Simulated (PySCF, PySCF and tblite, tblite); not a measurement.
# salicylaldehyde (C7H6O2): conformers and averaged spectra, part 2 of 2

PySCF and tblite. Atoms count from 0.

## 6. Averages: properties at KT3/pcSseg-1 in dimethylsulfoxide

Job settings and geometry (Å):

```
{"job": {"study": "conf", "smiles": "O=Cc1ccccc1O", "search": {"seed": 4134, "n_embed": 90, "ff_keep": 18, "window": 2.0, "nmax": 9, "temps": [150, 220, 298.15, 320, 450], "t_ref": 298.15, "order": 0.0005, "w0": 50.0}, "level": {"nmr": {"xc": "KT3", "basis": "pcSseg-1", "solvent": "dimethylsulfoxide"}, "sp": {"xc": "PBE0", "basis": "def2-SVP", "solvent": "dimethylsulfoxide"}, "j": {"xc": "B3LYP", "basis": {"default": "6-31G*", "H": "pcJ-1"}, "nuclei": ["H", "F", "P", "Si", "B"]}}, "kind": "conf"}, "charge": 0, "multiplicity": 1}
O      2.955206     0.630644     0.035461
C      2.177572    -0.253404    -0.281684
C      0.739238    -0.187072    -0.140604
C     -0.066750    -1.262358    -0.537191
C     -1.433042    -1.204032    -0.403515
C     -2.024211    -0.060828     0.132266
C     -1.257230     1.010834     0.529448
C      0.134815     0.970026     0.402098
O      0.850235     2.022348     0.796164
H      2.556312    -1.196521    -0.714105
H      0.408705    -2.140151    -0.950813
H     -2.047933    -2.035730    -0.710193
H     -3.097850    -0.014697     0.237561
H     -1.704426     1.900036     0.944763
H      1.804944     1.828896     0.638432
```

Standard output:

```text
conformer  sym    E(xTB)   E(DFT)   G(298.15 K)  weight  dipole/D
    1     Cs      0.000    0.000    0.000   1.0000    3.680

mean shielding (ppm) by class
class atoms           150 K      220 K   298.15 K      320 K      450 K
  0 O  0           -163.814   -163.814   -163.814   -163.814   -163.814
  1 C  1             -2.232     -2.232     -2.232     -2.232     -2.232
  2 C  2             70.451     70.451     70.451     70.451     70.451
  3 C  3             56.355     56.355     56.355     56.355     56.355
  4 C  4             70.356     70.356     70.356     70.356     70.356
  5 C  5              53.76      53.76      53.76      53.76      53.76
  6 C  6             72.769     72.769     72.769     72.769     72.769
  7 C  7             26.154     26.154     26.154     26.154     26.154
  8 O  8             193.29     193.29     193.29     193.29     193.29
  9 H  9             21.915     21.915     21.915     21.915     21.915
 10 H  10            24.193     24.193     24.193     24.193     24.193
 11 H  11            24.608     24.608     24.608     24.608     24.608
 12 H  12            24.041     24.041     24.041     24.041     24.041
 13 H  13            24.719     24.719     24.719     24.719     24.719
 14 H  14            19.818     19.818     19.818     19.818     19.818
```

Wall time 61 s (1 thread of Arm Neoverse V2, shared host). This counts the runs that the step sums up.

The search (ETKDG and KDG, MMFF94s, GFN2-xTB) embedded 90 structures, kept 3 distinct ones after the force field and 1 after xTB; 1 was carried on (window 2.0 kcal/mol at the search's own energies). Energies: PBE0/def2-SVP in dimethylsulfoxide with D3(BJ).

The conformers at 298 K:

```tsv
no.	group	mirror pair	ΔE xTB	ΔE DFT	ΔG	weight (%)	μ (D)	O0–C1–C2–C3 (°)	C2–C7–O8–H14 (°)	A, B, C (GHz)
1	Cs	no	0.00	0.00	0.00	100.0	3.68	-180	0	3.26, 1.50, 1.03
```

Energies in kcal/mol. ΔG holds xTB vibrations and rotation, symmetry numbers and mirror pairs.

Shifts against references run at the same level (1H TMS 31.74, 13C TMS 185.5 ppm of shielding), by class of atoms, at 298 K:

```tsv
atoms	environment	average
C1	aldehyde carbonyl carbon	187.8
C7	aromatic carbon bearing oxygen	159.4
C5	aromatic CH	131.8
C3	aromatic CH	129.2
C4	aromatic CH	115.2
C2	substituted aromatic carbon	115.1
C6	aromatic CH	112.8
H14	hydrogen on a phenol-type oxygen	11.92
H9	hydrogen on an aldehyde carbonyl carbon	9.82
H12	hydrogen on an aromatic CH	7.70
H10	hydrogen on an aromatic CH	7.55
H11	hydrogen on an aromatic CH	7.13
H13	hydrogen on an aromatic CH	7.02
O0	aldehyde oxygen	-163.8 (σ)
O8	phenol-type oxygen	193.3 (σ)
```

Couplings (Hz, B3LYP/6-31G*+pcJ-1; one pair named for each class), from conformers that hold 100 % of the weight:

```tsv
pair	bonds	average
H12–H13	3	9.5
H10–H11	3	8.8
H11–H12	3	8.2
H10–H12	4	0.8
H13–H14	4	-0.7
H9–H10	4	0.5
```

Effective distances for nuclear Overhauser effects, ⟨r⁻⁶⟩^(−1/6) over all pairs of two classes (Å): H9···H10 2.36; H10···H11 2.47; H11···H12 2.47; H12···H13 2.47; H9···H14 3.40; H13···H14 3.52.

## 7. Shieldings, conformer 1: BP86/pcSseg-1 in methanol

Job settings and geometry (Å):

```
{"job": {"xc": "BP86", "basis": "pcSseg-1", "solvent": "methanol", "kind": "nmr", "pop": false}, "charge": 0, "multiplicity": 1}
O      2.945762     0.647256     0.043135
C      2.189517    -0.249703    -0.281064
C      0.743651    -0.189082    -0.141540
C     -0.067083    -1.265463    -0.538029
C     -1.437239    -1.203786    -0.403243
C     -2.029504    -0.057441     0.133998
C     -1.259623     1.015895     0.532089
C      0.133914     0.966271     0.400761
O      0.854011     2.012719     0.791537
H      2.578092    -1.193346    -0.714992
H      0.404085    -2.150471    -0.953988
H     -2.055651    -2.038372    -0.711271
H     -3.107942    -0.012609     0.238642
H     -1.711366     1.907527     0.949129
H      1.814964     1.818595     0.632924
```

Standard output:

```text
coarse grid: 13496 points
cycle   1  E = -420.4965379015  dE =  1.478e+00  |g| = 9.945e-01  |ddm| = 4.018e+00
cycle   2  E = -419.7975626023  dE =  6.990e-01  |g| = 2.103e+00  |ddm| = 3.244e+00
cycle   3  E = -420.6445509056  dE = -8.470e-01  |g| = 4.099e-01  |ddm| = 2.701e+00
cycle   4  E = -420.6812497175  dE = -3.670e-02  |g| = 1.104e-01  |ddm| = 4.596e-01
cycle   5  E = -420.6827038360  dE = -1.454e-03  |g| = 6.709e-02  |ddm| = 1.355e-01
cycle   6  E = -420.6836095965  dE = -9.058e-04  |g| = 1.692e-02  |ddm| = 7.431e-02
cycle   7  E = -420.6836654970  dE = -5.590e-05  |g| = 5.335e-03  |ddm| = 1.718e-02
cycle   8  E = -420.6836716482  dE = -6.151e-06  |g| = 1.673e-03  |ddm| = 6.317e-03
final grid: 133104 points
cycle   9  E = -420.7844630079  dE = -3.688e-05  |g| = 1.168e-02  |ddm| = 6.419e-02
cycle  10  E = -420.7843079767  dE =  1.550e-04  |g| = 3.024e-02  |ddm| = 3.654e-02
cycle  11  E = -420.7844883774  dE = -1.804e-04  |g| = 2.657e-03  |ddm| = 2.753e-02
cycle  12  E = -420.7844897385  dE = -1.361e-06  |g| = 6.750e-04  |ddm| = 2.579e-03
cycle  13  E = -420.7844898251  dE = -8.659e-08  |g| = 2.274e-04  |ddm| = 7.230e-04
cycle  14  E = -420.7844898368  dE = -1.170e-08  |g| = 6.128e-05  |ddm| = 2.656e-04
cycle  15  E = -420.7844898377  dE = -8.868e-10  |g| = 1.648e-05  |ddm| = 6.702e-05
converged SCF energy = -420.7844898377

GIAO shielding tensors (ppm)
atom      isotropic    diamagn.    paramagn.     s11        s22        s33       span
  0 O     -193.127     403.309    -596.436   -638.375   -287.244    346.237    984.612
  1 C      -18.339     243.887    -262.226    -89.061    -41.428     75.472    164.533
  2 C       58.494     267.285    -208.791     -7.574     16.105    166.951    174.526
  3 C       43.250     251.298    -208.048    -54.610     16.190    168.169    222.779
  4 C       58.183     253.783    -195.599    -41.798     43.822    172.526    214.324
  5 C       40.090     253.577    -213.487    -68.382     18.419    170.235    238.617
  6 C       60.464     253.564    -193.100    -22.116     46.173    157.334    179.451
  7 C       13.517     249.586    -236.069    -54.006    -11.535    106.092    160.098
  8 O      184.905     391.936    -207.031     74.123    182.370    298.223    224.100
  9 H       21.470      27.975      -6.505     18.315     21.737     24.358      6.044
 10 H       23.843      31.859      -8.016     21.663     23.602     26.265      4.601
 11 H       24.295      30.115      -5.820     21.409     24.937     26.537      5.128
 12 H       23.721      29.564      -5.844     21.013     23.639     26.510      5.497
 13 H       24.378      30.048      -5.670     21.434     24.286     27.414      5.980
 14 H       18.911      32.806     -13.895      5.603     18.382     32.748     27.145
```

Run time: 18 s. Hardware: 1 thread of Arm Neoverse V2, shared host; peak memory 0.8 GiB.

This run: HOMO -5.95 eV, LUMO -2.90 eV; dipole 3.65 D.

## 8. Single-point energy, conformer 1: BLYP/cc-pVDZ in methanol

The job, as its differences from that of step 7:

```diff
@@ -1,2 +1,2 @@
-{"job": {"xc": "BP86", "basis": "pcSseg-1", "solvent": "methanol", "kind": "nmr", "pop": false}, "charge": 0, "multiplicity": 1}
+{"job": {"xc": "BLYP", "basis": "cc-pVDZ", "solvent": "methanol", "kind": "sp"}, "charge": 0, "multiplicity": 1}
 O      2.945762     0.647256     0.043135
```

Standard output:

```text
coarse grid: 13496 points
cycle   1  E = -420.4585342364  dE =  1.537e+00  |g| = 1.041e+00  |ddm| = 8.804e+00
cycle   2  E = -419.6238034628  dE =  8.347e-01  |g| = 2.245e+00  |ddm| = 4.928e+00
cycle   3  E = -420.6292521049  dE = -1.005e+00  |g| = 4.287e-01  |ddm| = 3.551e+00
cycle   4  E = -420.6715713228  dE = -4.232e-02  |g| = 1.205e-01  |ddm| = 7.929e-01
cycle   5  E = -420.6733345218  dE = -1.763e-03  |g| = 7.649e-02  |ddm| = 2.596e-01
cycle   6  E = -420.6745809796  dE = -1.246e-03  |g| = 1.877e-02  |ddm| = 1.313e-01
cycle   7  E = -420.6746540936  dE = -7.311e-05  |g| = 5.577e-03  |ddm| = 3.437e-02
cycle   8  E = -420.6746611187  dE = -7.025e-06  |g| = 1.873e-03  |ddm| = 1.097e-02
final grid: 133104 points
cycle   9  E = -420.6991828213  dE = -2.947e-05  |g| = 1.039e-02  |ddm| = 8.394e-02
cycle  10  E = -420.6990798183  dE =  1.030e-04  |g| = 2.361e-02  |ddm| = 5.274e-02
cycle  11  E = -420.6992063942  dE = -1.266e-04  |g| = 4.562e-03  |ddm| = 3.594e-02
cycle  12  E = -420.6992106895  dE = -4.295e-06  |g| = 8.054e-04  |ddm| = 7.291e-03
cycle  13  E = -420.6992108432  dE = -1.537e-07  |g| = 2.210e-04  |ddm| = 1.452e-03
cycle  14  E = -420.6992108542  dE = -1.094e-08  |g| = 6.743e-05  |ddm| = 3.806e-04
cycle  15  E = -420.6992108553  dE = -1.139e-09  |g| = 1.845e-05  |ddm| = 1.287e-04
cycle  16  E = -420.6992108554  dE = -6.992e-11  |g| = 8.529e-06  |ddm| = 3.821e-05
converged SCF energy = -420.6992108554
```

Run time: 10 s. Hardware: 1 thread of Arm Neoverse V2, shared host; peak memory 0.7 GiB.

Key values: HOMO -5.34 eV, LUMO -2.33 eV; dipole 3.00 D.

## 9. The ensemble: properties at BP86/pcSseg-1 in methanol

Job settings and geometry (Å):

```
{"job": {"study": "conf", "smiles": "O=Cc1ccccc1O", "search": {"seed": 4134, "n_embed": 90, "ff_keep": 18, "window": 2.0, "nmax": 9, "temps": [150, 220, 298.15, 320, 450], "t_ref": 298.15, "order": 0.0005, "w0": 50.0}, "level": {"nmr": {"xc": "BP86", "basis": "pcSseg-1", "solvent": "methanol"}, "sp": {"xc": "BLYP", "basis": "cc-pVDZ", "solvent": "methanol"}, "alter": {"geometry": "GFN1-xTB"}, "change": "BP86/pcSseg-1; solvent methanol; energies BLYP/cc-pVDZ; GFN1-xTB geometries", "top": 4}, "kind": "conf"}, "charge": 0, "multiplicity": 1}
O      2.945762     0.647256     0.043135
C      2.189517    -0.249703    -0.281064
C      0.743651    -0.189082    -0.141540
C     -0.067083    -1.265463    -0.538029
C     -1.437239    -1.203786    -0.403243
C     -2.029504    -0.057441     0.133998
C     -1.259623     1.015895     0.532089
C      0.133914     0.966271     0.400761
O      0.854011     2.012719     0.791537
H      2.578092    -1.193346    -0.714992
H      0.404085    -2.150471    -0.953988
H     -2.055651    -2.038372    -0.711271
H     -3.107942    -0.012609     0.238642
H     -1.711366     1.907527     0.949129
H      1.814964     1.818595     0.632924
```

Standard output:

```text
conformer  sym    E(xTB)   E(DFT)   G(298.15 K)  weight  dipole/D
    1     Cs      0.000    0.000    0.000   1.0000    2.997

mean shielding (ppm) by class
class atoms           150 K      220 K   298.15 K      320 K      450 K
  0 O  0           -193.127   -193.127   -193.127   -193.127   -193.127
  1 C  1            -18.339    -18.339    -18.339    -18.339    -18.339
  2 C  2             58.494     58.494     58.494     58.494     58.494
  3 C  3              43.25      43.25      43.25      43.25      43.25
  4 C  4             58.183     58.183     58.183     58.183     58.183
  5 C  5              40.09      40.09      40.09      40.09      40.09
  6 C  6             60.464     60.464     60.464     60.464     60.464
  7 C  7             13.517     13.517     13.517     13.517     13.517
  8 O  8            184.905    184.905    184.905    184.905    184.905
  9 H  9              21.47      21.47      21.47      21.47      21.47
 10 H  10            23.843     23.843     23.843     23.843     23.843
 11 H  11            24.295     24.295     24.295     24.295     24.295
 12 H  12            23.721     23.721     23.721     23.721     23.721
 13 H  13            24.378     24.378     24.378     24.378     24.378
 14 H  14            18.911     18.911     18.911     18.911     18.911
```

Run time: 28 s. Hardware: 1 thread of Arm Neoverse V2, shared host. This counts the runs that the step sums up.

Against the first level, at 298 K (shieldings, ppm; largest changes first):

```tsv
atoms	KT3/pcSseg-1 in dimethylsulfoxide	BP86/pcSseg-1 in methanol	change
O0	-163.8	-193.1	-29.3
C1	-2.2	-18.3	-16.1
C5	53.8	40.1	-13.7
C3	56.4	43.2	-13.1
C7	26.2	13.5	-12.6
C6	72.8	60.5	-12.3
C4	70.4	58.2	-12.2
C2	70.5	58.5	-12.0
O8	193.3	184.9	-8.4
H14	19.82	18.91	-0.91
```

Weights: from PBE0/def2-SVP in dimethylsulfoxide energies 1: 100 %; from BLYP/cc-pVDZ in methanol energies 1: 100 % (with a dispersion term where the level has one and the same thermal terms, so they don't follow from the SCF energies alone). Times: 61 s and 28 s.

## 10. What came out

The summary covers parts 1 to 2.

| quantity | value |
| --- | --- |
| conformers | 1; the first in weight is no. 1 (Cs), 100 % at 298 K |
| root-mean-square dipole | 3.68 D |
| averaged 13C shifts (KT3/pcSseg-1 in dimethylsulfoxide) | 187.8, 159.4, 131.8, 129.2, 115.2, 115.1, 112.8 ppm |
| averaged 1H shifts (KT3/pcSseg-1 in dimethylsulfoxide) | 11.92, 9.82, 7.70, 7.55, 7.13, 7.02 ppm |

**Reading.** The search found one conformer in the window, so the averages are its own values. Protons on O, N, S or Se exchange and bind to solvent, so their values hold for the lone molecule only. Between KT3/pcSseg-1 in dimethylsulfoxide and BP86/pcSseg-1 in methanol, O0 changes most, by 29.3 ppm of raw shielding (the geometries differ too).
